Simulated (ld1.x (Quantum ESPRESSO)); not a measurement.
# Pseudopotential generation for Se: RRKJ, PBE, part 2 of 2

Task: generate the file, and judge it by its errors in other configurations, its logarithmic derivatives, its ghosts and its cutoff.

ld1.x (Quantum ESPRESSO) 7.5; PBE, scalar-relativistic. Step numbers count through all parts.

## Step 3: Testing the new file in other configurations

Input file Se.test.in:

```
 &input
   title='Se', zed=34., rel=1, dft='PBE', iswitch=2,
   config='[Ar] 3d10 4s2 4p4'
 /
 &test
   file_pseudo='Se.UPF', nconf=8,
   configts(1)='3d10 4s2 4p4',
   configts(2)='3d10 4s2 4p3',
   configts(3)='3d10 4s2 4p2',
   configts(4)='3d10 4s2 4p1',
   configts(5)='3d10 4s0 4p6',
   configts(6)='3d10 4s1 4p5',
   configts(7)='3d10 4s2 4p0',
   configts(8)='3d9 4s2 4p5'
 /
```

Command:

```
$ ld1.x < Se.test.in > Se.test.out
```

Se.test.out, the pseudopotential blocks, each with the warnings that came before it:

```text
     ---------------------- Testing the pseudopotential ----------------------

     Se
     scalar relativistic calculation

     atomic number is 34.00   valence charge is 16.00
     dft =PBE   lsd =0 sic =0 latt =0  beta=0.20 tr2=1.0E-14
     mesh =1211 r(mesh) =  99.34906 xmin = -7.00 dx = 0.01250

     n l     nl             e AE (Ry)        e PS (Ry)    De AE-PS (Ry)
     3 2     3D   1(10.00)       -3.90463       -3.90471        0.00008
     1 0     4S   1( 2.00)       -1.27058       -1.27059        0.00001
     2 1     4P   1( 4.00)       -0.47858       -0.47858       -0.00000

     eps = 5.2E-15  iter = 45

     Etot =   -4859.930912 Ry,   -2429.965456 Ha,  -66122.728588 eV
     Etotps =  -259.517213 Ry,    -129.758606 Ha,   -3530.911560 eV

     Ekin =     344.622805 Ry,     172.311402 Ha,    4688.832124 eV
     Encl =    -758.267482 Ry,    -379.133741 Ha,  -10316.754672 eV
     Ehrt =     224.488270 Ry,     112.244135 Ha,    3054.318509 eV
     Ecxc =     -28.308424 Ry,     -14.154212 Ha,    -385.155724 eV
     Epseu=     -42.052381 Ry,     -21.026191 Ha,    -572.151797 eV

     ---------------------- End of pseudopotential test ----------------------

     ---------------------- Testing the pseudopotential ----------------------

     Se
     scalar relativistic calculation

     atomic number is 34.00   valence charge is 16.00
     dft =PBE   lsd =0 sic =0 latt =0  beta=0.20 tr2=1.0E-14
     mesh =1211 r(mesh) =  99.34906 xmin = -7.00 dx = 0.01250

     n l     nl             e AE (Ry)        e PS (Ry)    De AE-PS (Ry)
     3 2     3D   1(10.00)       -4.67522       -4.66970       -0.00551  !
     1 0     4S   1( 2.00)       -1.97407       -1.97352       -0.00055
     2 1     4P   1( 3.00)       -1.13236       -1.13205       -0.00030

     eps = 7.6E-15  iter = 38

     Etot =   -4859.133820 Ry,   -2429.566910 Ha,  -66111.883602 eV
     Etotps =  -258.720128 Ry,    -129.360064 Ha,   -3520.066661 eV
     dEtot_ae =       0.797092 Ry
     dEtot_ps =       0.797085 Ry,   Delta E=       0.000006 Ry

     Ekin =     344.286028 Ry,     172.143014 Ha,    4684.250047 eV
     Encl =    -746.076263 Ry,    -373.038131 Ha,  -10150.884678 eV
     Ehrt =     212.975975 Ry,     106.487988 Ha,    2897.685760 eV
     Ecxc =     -27.734518 Ry,     -13.867259 Ha,    -377.347344 eV
     Epseu=     -42.171350 Ry,     -21.085675 Ha,    -573.770445 eV

     ---------------------- End of pseudopotential test ----------------------

     ---------------------- Testing the pseudopotential ----------------------

     Se
     scalar relativistic calculation

     atomic number is 34.00   valence charge is 16.00
     dft =PBE   lsd =0 sic =0 latt =0  beta=0.20 tr2=1.0E-14
     mesh =1211 r(mesh) =  99.34906 xmin = -7.00 dx = 0.01250

     n l     nl             e AE (Ry)        e PS (Ry)    De AE-PS (Ry)
     3 2     3D   1(10.00)       -5.57233       -5.55688       -0.01545  !
     1 0     4S   1( 2.00)       -2.76610       -2.76445       -0.00164
     2 1     4P   1( 2.00)       -1.87154       -1.87058       -0.00096

     eps = 6.8E-15  iter = 49

     Etot =   -4857.638255 Ry,   -2428.819128 Ha,  -66091.535400 eV
     Etotps =  -257.224930 Ry,    -128.612465 Ha,   -3499.723468 eV
     dEtot_ae =       2.292657 Ry
     dEtot_ps =       2.292282 Ry,   Delta E=       0.000375 Ry

     Ekin =     343.824724 Ry,     171.912362 Ha,    4677.973685 eV
     Encl =    -731.983388 Ry,    -365.991694 Ha,   -9959.141346 eV
     Ehrt =     200.477635 Ry,     100.238818 Ha,    2727.637185 eV
     Ecxc =     -27.079401 Ry,     -13.539700 Ha,    -368.434020 eV
     Epseu=     -42.464501 Ry,     -21.232251 Ha,    -577.758972 eV

     ---------------------- End of pseudopotential test ----------------------

     Warning: convergence not achieved
     ---------------------- Testing the pseudopotential ----------------------

     Se
     scalar relativistic calculation

     atomic number is 34.00   valence charge is 16.00
     dft =PBE   lsd =0 sic =0 latt =0  beta=0.20 tr2=1.0E-14
     mesh =1211 r(mesh) =  99.34906 xmin = -7.00 dx = 0.01250

     n l     nl             e AE (Ry)        e PS (Ry)    De AE-PS (Ry)
     3 2     3D   1(10.00)       -6.57383       -6.54381       -0.03002  !
     1 0     4S   1( 2.00)       -3.62504       -3.62152       -0.00352
     2 1     4P   1( 1.00)       -2.67637       -2.67413       -0.00224

     eps = 5.0E-11  iter =201

     Etot =   -4855.369484 Ry,   -2427.684742 Ha,  -66060.667194 eV
     Etotps =  -254.957341 Ry,    -127.478671 Ha,   -3468.871345 eV
     dEtot_ae =       4.561428 Ry
     dEtot_ps =       4.559872 Ry,   Delta E=       0.001557 Ry

     Ekin =     343.278324 Ry,     171.639162 Ha,    4670.539530 eV
     Encl =    -716.357375 Ry,    -358.178687 Ha,   -9746.538609 eV
     Ehrt =     187.473718 Ry,      93.736859 Ha,    2550.709873 eV
     Ecxc =     -26.381083 Ry,     -13.190542 Ha,    -358.932924 eV
     Epseu=     -42.970925 Ry,     -21.485462 Ha,    -584.649215 eV

     ---------------------- End of pseudopotential test ----------------------

     ---------------------- Testing the pseudopotential ----------------------

     Se
     scalar relativistic calculation

     atomic number is 34.00   valence charge is 16.00
     dft =PBE   lsd =0 sic =0 latt =0  beta=0.20 tr2=1.0E-14
     mesh =1211 r(mesh) =  99.34906 xmin = -7.00 dx = 0.01250

     n l     nl             e AE (Ry)        e PS (Ry)    De AE-PS (Ry)
     3 2     3D   1(10.00)       -4.13339       -4.12543       -0.00795  !
     1 0     4S   1( 0.00)       -1.38798       -1.38648       -0.00150
     2 1     4P   1( 6.00)       -0.56637       -0.56593       -0.00045

     eps = 8.2E-15  iter = 23

     Etot =   -4858.316587 Ry,   -2429.158293 Ha,  -66100.764575 eV
     Etotps =  -257.903811 Ry,    -128.951905 Ha,   -3508.960107 eV
     dEtot_ae =       1.614325 Ry
     dEtot_ps =       1.613402 Ry,   Delta E=       0.000923 Ry

     Ekin =     346.327543 Ry,     173.163771 Ha,    4712.026268 eV
     Encl =    -754.980664 Ry,    -377.490332 Ha,  -10272.035229 eV
     Ehrt =     221.669428 Ry,     110.834714 Ha,    3015.966218 eV
     Ecxc =     -28.142583 Ry,     -14.071291 Ha,    -382.899346 eV
     Epseu=     -42.777535 Ry,     -21.388768 Ha,    -582.018018 eV

     ---------------------- End of pseudopotential test ----------------------

     ---------------------- Testing the pseudopotential ----------------------

     Se
     scalar relativistic calculation

     atomic number is 34.00   valence charge is 16.00
     dft =PBE   lsd =0 sic =0 latt =0  beta=0.20 tr2=1.0E-14
     mesh =1211 r(mesh) =  99.34906 xmin = -7.00 dx = 0.01250

     n l     nl             e AE (Ry)        e PS (Ry)    De AE-PS (Ry)
     3 2     3D   1(10.00)       -4.02159       -4.01752       -0.00408
     1 0     4S   1( 1.00)       -1.33128       -1.33057       -0.00071
     2 1     4P   1( 5.00)       -0.52385       -0.52365       -0.00020

     eps = 8.5E-15  iter = 58

     Etot =   -4859.131139 Ry,   -2429.565570 Ha,  -66111.847122 eV
     Etotps =  -258.717635 Ry,    -129.358817 Ha,   -3520.032747 eV
     dEtot_ae =       0.799773 Ry
     dEtot_ps =       0.799578 Ry,   Delta E=       0.000195 Ry

     Ekin =     345.455225 Ry,     172.727612 Ha,    4700.157778 eV
     Encl =    -756.586051 Ry,    -378.293026 Ha,  -10293.877634 eV
     Ehrt =     223.036740 Ry,     111.518370 Ha,    3034.569444 eV
     Ecxc =     -28.220111 Ry,     -14.110055 Ha,    -383.954170 eV
     Epseu=     -42.403438 Ry,     -21.201719 Ha,    -576.928164 eV

     ---------------------- End of pseudopotential test ----------------------

     BEWARE! Errors in PS-KS equations
     Warning: n=1, l=0 expected 0 nodes, found 1
     Warning: n=2, l=1 expected 0 nodes, found 2
     ---------------------- Testing the pseudopotential ----------------------

     Se
     scalar relativistic calculation

     atomic number is 34.00   valence charge is 16.00
     dft =PBE   lsd =0 sic =0 latt =0  beta=0.20 tr2=1.0E-14
     mesh =1211 r(mesh) =  99.34906 xmin = -7.00 dx = 0.01250

     n l     nl             e AE (Ry)        e PS (Ry)    De AE-PS (Ry)
     3 2     3D   1(10.00)       -7.66598      -10.17441        2.50843  !
     1 0     4S   1( 2.00)       -4.53649       -4.53649        0.00000
     2 1     4P   1( 0.00)       -3.53323       -3.53323        0.00000

     eps = 9.0E-18  iter = 12

     Etot =   -4852.269044 Ry,   -2426.134522 Ha,  -66018.483566 eV
     Etotps =  -249.852161 Ry,    -124.926080 Ha,   -3399.411822 eV
     dEtot_ae =       7.661868 Ry
     dEtot_ps =       9.665052 Ry,   Delta E=      -2.003185 Ry

     Ekin =     335.010059 Ry,     167.505029 Ha,    4558.044054 eV
     Encl =    -659.393100 Ry,    -329.696550 Ha,   -8971.500162 eV
     Ehrt =     146.222692 Ry,      73.111346 Ha,    1989.461074 eV
     Ecxc =     -24.154674 Ry,     -12.077337 Ha,    -328.641089 eV
     Epseu=     -47.537137 Ry,     -23.768569 Ha,    -646.775700 eV

     ---------------------- End of pseudopotential test ----------------------

     BEWARE! Errors in PS-KS equations
     Warning: n=3, l=2 expected 0 nodes, found 1
     ---------------------- Testing the pseudopotential ----------------------

     Se
     scalar relativistic calculation

     atomic number is 34.00   valence charge is 16.00
     dft =PBE   lsd =0 sic =0 latt =0  beta=0.20 tr2=1.0E-14
     mesh =1211 r(mesh) =  99.34906 xmin = -7.00 dx = 0.01250

     n l     nl             e AE (Ry)        e PS (Ry)    De AE-PS (Ry)
     3 2     3D   1( 9.00)       -4.75108       -0.04387       -4.70721  !
     1 0     4S   1( 2.00)       -1.43513       -0.48182       -0.95331  !
     2 1     4P   1( 5.00)       -0.57288       -0.00047       -0.57242  !

     eps = 6.4E-15  iter =104

     Etot =   -4856.133039 Ry,   -2428.066519 Ha,  -66071.055886 eV
     Etotps =    -1.360824 Ry,      -0.680412 Ha,     -18.514951 eV
     dEtot_ae =       3.797874 Ry
     dEtot_ps =     258.156389 Ry,   Delta E=    -254.358516 Ry

     Ekin =      -1.360824 Ry,      -0.680412 Ha,     -18.514951 eV
     Encl =       0.000000 Ry,       0.000000 Ha,       0.000000 eV
     Ehrt =       0.000000 Ry,       0.000000 Ha,       0.000000 eV
     Ecxc =       0.000000 Ry,       0.000000 Ha,       0.000000 eV

     ---------------------- End of pseudopotential test ----------------------
```

2 tests gave no usable energy difference (3d10 4s2 4p0; 3d9 4s2 4p5).

The tests as a table, with energies relative to 3d10 4s2 4p4. A star marks tests that logged a warning.

| valence configuration | charge | ΔE all-electron (eV) | error AE − PS (meV) |
| --- | --- | --- | --- |
| 3d10 4s2 4p3 | +1 | 10.845 | +0.1 |
| 3d10 4s2 4p2 | +2 | 31.193 | +5.1 |
| 3d10 4s2 4p1 * | +3 | 62.061 | +21 |
| 3d10 4s0 4p6 | 0 | 21.964 | +13 |
| 3d10 4s1 4p5 | 0 | 10.881 | +2.7 |

## Step 4: Does it scatter like the atom?

Taken from the files of the generation run. The phase is arctan(r·u′/u) with u = r·R, unwrapped, with energies in Ry. A pole is an energy at which the radial function vanishes at the test radius. The pseudo phase is shifted by a multiple of π to meet the all-electron one at the reference energy. Levels narrower than the energy grid can be missing from the poles. The last column is the largest difference on the grid between −1 and +1 Ry.

| channel | radius (bohr) | reference (Ry) | poles AE | poles PS | window around the reference with phases within 0.05 rad (Ry) | largest difference near zero (rad) |
| --- | --- | --- | --- | --- | --- | --- |
| s | 1.70 | -1.27 | 3.21 | 2.60 | below 3.2 | 0.012 |
| p | 1.70 | -0.48 | none | 4.62 | the whole range | 0.008 |
| d | 1.70 | -3.90 | -3.77 | -3.77 | the whole range | 0.003 |

Phases (rad) along the scan:

| E (Ry) | s AE | s PS | d AE | d PS |
| --- | --- | --- | --- | --- |
| -6.00 | 1.248 | 1.244 | 1.312 | 1.312 |
| -5.48 | 1.220 | 1.216 | 1.291 | 1.291 |
| -4.96 | 1.186 | 1.181 | 1.256 | 1.256 |
| -4.44 | 1.140 | 1.135 | 1.159 | 1.159 |
| -3.92 | 1.077 | 1.072 | -1.202 | -1.202 |
| -3.40 | 0.986 | 0.980 | -1.743 | -1.742 |
| -2.88 | 0.844 | 0.837 | -1.811 | -1.811 |
| -2.36 | 0.602 | 0.597 | -1.851 | -1.851 |
| -1.84 | 0.186 | 0.183 | -1.886 | -1.886 |
| -1.32 | -0.378 | -0.378 | -1.924 | -1.923 |
| -0.80 | -0.832 | -0.833 | -1.968 | -1.967 |
| -0.28 | -1.100 | -1.105 | -2.024 | -2.023 |
| 0.24 | -1.258 | -1.266 | -2.100 | -2.098 |
| 0.76 | -1.358 | -1.370 | -2.208 | -2.205 |
| 1.28 | -1.427 | -1.443 | -2.375 | -2.368 |
| 1.80 | -1.478 | -1.500 | -2.645 | -2.633 |
| 2.32 | -1.518 | -1.547 | -3.069 | -3.048 |
| 2.84 | -1.550 | -1.590 | -3.570 | -3.546 |
| 3.36 | -1.578 | -1.635 | -3.959 | -3.941 |
| 3.88 | -1.603 | -1.688 | -4.202 | -4.189 |
| 4.40 | -1.626 | -1.766 | -4.353 | -4.343 |
| 4.92 | -1.647 | -1.933 | -4.452 | -4.444 |

## Step 5: Plane-wave convergence, by spherical Bessel functions

This step uses the generator's waves and projectors in a separate script. Basis: spherical Bessel functions vanishing at 20 bohr, q² up to the cutoff; potential fixed at the reference.

All-electron valence levels (Ry): 4s -1.2706, 4p -0.4786, 3d -3.9046. The lowest levels of each channel (Ry) by cutoff; the last column sums, over occupied levels, occupation times the distance from the level at 400 Ry. A positive value at high cutoff is not a bound level.

| cutoff (Ry) | s #1 | s #2 | p #1 | p #2 | d #1 | f #1 | Σ f·Δε (mRy) |
| --- | --- | --- | --- | --- | --- | --- | --- |
| 8 | -2.5122 | -0.5610 | -0.4726 | 0.0285 | 0.0646 | 0.1158 | 41132.7 |
| 15 | -7.4494 | -1.2072 | -0.4749 | 0.0284 | 0.0615 | 0.1158 | 39800.4 |
| 25 | -18.6626 | -1.2654 | -0.4782 | 0.0284 | 0.0401 | 0.1158 | 39456.3 |
| 40 | -32.8758 | -1.2672 | -0.4787 | 0.0282 | -0.1455 | 0.1158 | 37595.8 |
| 55 | -40.7976 | -1.2697 | -3.3346 | -0.4786 | -0.4165 | 0.1158 | 34880.3 |
| 90 | -48.9891 | -1.2706 | -9.0355 | -0.4786 | -1.1875 | 0.1158 | 27168.3 |
| 120 | -51.6203 | -1.2706 | -11.7152 | -0.4786 | -1.9207 | 0.1158 | 19836.8 |
| 180 | -53.4724 | -1.2706 | -13.5834 | -0.4786 | -3.2449 | 0.1158 | 6594.9 |
| 260 | -53.8810 | -1.2706 | -14.1638 | -0.4786 | -3.8444 | 0.1158 | 599.4 |
| 400 | -53.9425 | -1.2706 | -14.2521 | -0.4786 | -3.9043 | 0.1158 | 0.0 |

The sum stays within 10 mRy only somewhere over 300 Ry and within 1 mRy only somewhere over 300 Ry. The sum leaves out empty levels, which can need more. Ghost test: ghost states, bound below the all-electron valence or empty levels of the same l: s at -733.9 eV, p at -193.9 eV.

## Step 6: Outcome

This closing draws on all 2 parts.

| quantity | value |
| --- | --- |
| cutoffs for 10 and 1 mRy, occupied levels | over 300 Ry and over 300 Ry |
| bound ghosts | s at -733.93 eV, p at -193.91 eV |
| largest test error (AE − PS) | +21 meV, for 3d10 4s2 4p1 (one of 3 tests with a warning) (2 tests unsolved) |
| largest phase difference near zero energy, channels read | 0.012 rad |

**Reading.** It has a bound ghost (s, p), a state that the atom doesn't have, and that rules the file out. The worst unpolarised test, 3d10 4s2 4p1, is off by 21 meV on 62.1 eV; by total energies transferability rates as good where solved. Atomic tests can pass in spite of a ghost, since they solve only for the levels asked. Of the tests 2 gave no usable energy difference, which is a warning in itself. The potential is very hard: the looser tolerance needs over 300 Ry. The slowest occupied level is 3d: taken alone it needs over 300 Ry to come within 1 mRy, against 55 Ry for 4s. Near zero energy the phases of the channels with partial waves agree within 0.012 rad. These are tests on the free atom; a crystal test is still owed.

Run time: the run behind this took 2.2 s on one thread of Arm Neoverse V2. The machine was shared with other jobs, which can slow a run.
